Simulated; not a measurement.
# TePb2S: the cost of one run

Computed with an electronic-structure code (DFT LDA, scalar-relativistic, plane waves, PAW, unless a step's input says otherwise).

1 further run of the same task is left out (set aside as unsound or not needed).

### 1 Starting point

The structure is trigonal, space group R-3m (No. 166). The conventional cell has a = 4.323 Å, b = 4.323 Å, c = 21.119 Å, α = 90.00°, β = 90.00°, γ = 120.00°. Around Te (site symmetry -3m) lie 6 Pb at 3.17 Å. Around Pb (site symmetry 3m) lie 3 S at 2.95 Å and 3 Te at 3.17 Å. S (site symmetry -3m) has 6 Pb at 2.95 Å as nearest neighbours.

As a file:

```cif
data_structure
_symmetry_space_group_name_H-M 'R-3m:H'
_symmetry_Int_Tables_number 166
_cell_length_a 4.3227
_cell_length_b 4.3227
_cell_length_c 21.1190
_cell_angle_alpha 90.000
_cell_angle_beta 90.000
_cell_angle_gamma 120.000
_cell_volume 341.76
loop_
_atom_site_label
_atom_site_type_symbol
_atom_site_symmetry_multiplicity
_atom_site_Wyckoff_symbol
_atom_site_fract_x
_atom_site_fract_y
_atom_site_fract_z
_atom_site_occupancy
Te1 Te 3 b 0.66667 0.33333 0.83333 1
Pb1 Pb 6 c 0.00000 0.00000 0.74116 1
S1 S 3 a 0.00000 0.00000 0.00000 1
```

It goes back to an entry of the Materials Project, which need not be the stable form.

This cell was relaxed beforehand with the same method: volume 28.48 Å³/atom, gap on the mesh 0.44 eV.

### 2 The scan

The energy is mapped over two normal modes frozen in (zone-centre modes of the cell shown).

- amplitude of mode 7 (58 cm⁻¹), largest displacement: 5 values from −0.153 to 0.153 Å
- amplitude of mode 12 (170 cm⁻¹), largest displacement: 5 values from −0.26 to 0.26 Å

Nothing else is relaxed (the cell and all other modes fixed). Energies count from the relaxed high-symmetry cell. Points are written as (first, second).

The modes come from a phonon run on the reference cell, made beforehand.

Displacement patterns for an amplitude of 1 (Å):

| atom | x1 | y1 | z1 | x2 | y2 | z2 |
| --- | --- | --- | --- | --- | --- | --- |
| Te1 | 0.000 | 0.000 | 0.000 | 0.000 | 0.000 | -0.277 |
| Pb2 | 0.000 | 1.000 | 0.000 | 0.000 | 0.000 | 0.008 |
| Pb3 | 0.000 | -1.000 | 0.000 | 0.000 | 0.000 | 0.008 |
| S4 | 0.000 | 0.000 | 0.000 | 0.000 | 0.000 | 1.000 |

### 3 Grid point (−0.153 Å, −0.13 Å)

File input.yaml:

```yaml
crystal:
  lattice:
    - [2.1613616598, 1.2478627361, 7.0396532583]
    - [-2.1613616598, 1.2478627361, 7.0396532583]
    - [0.0, -2.4957254723, 7.0396532583]
  atoms:
    - { symbol: Te, position: [0.5016978801, 0.5016978801, 0.5016978801] }
    - { symbol: Pb, position: [0.7206788277, 0.7206788277, 0.7819836473] }
    - { symbol: Pb, position: [0.2792243586, 0.2792243586, 0.217919539] }
    - { symbol: S, position: [-0.0061319308, -0.0061319308, -0.0061319308] }
basis:
  ecutwfc: 420
kpoints:
  mp_grid: { grid: [9, 9, 9] }
hamiltonian:
  xc: lda
  pseudopotentials: { kind: paw }
scf:
  occupations: { method: gaussian, width: 0.05 }
output:
  forces: true
  stress: true
  eigenvalues: true
```

Command:

```sh
dft run input.yaml --threads 1 --pin off --max-ram 2048MiB --backend cpu --events-out ev --progress --plain --runs-dir out
```

Q: Estimate wall time and peak memory on 1 thread of Arm Neoverse N1, shared host.

About 2 min, with a peak of 0.72 GiB.
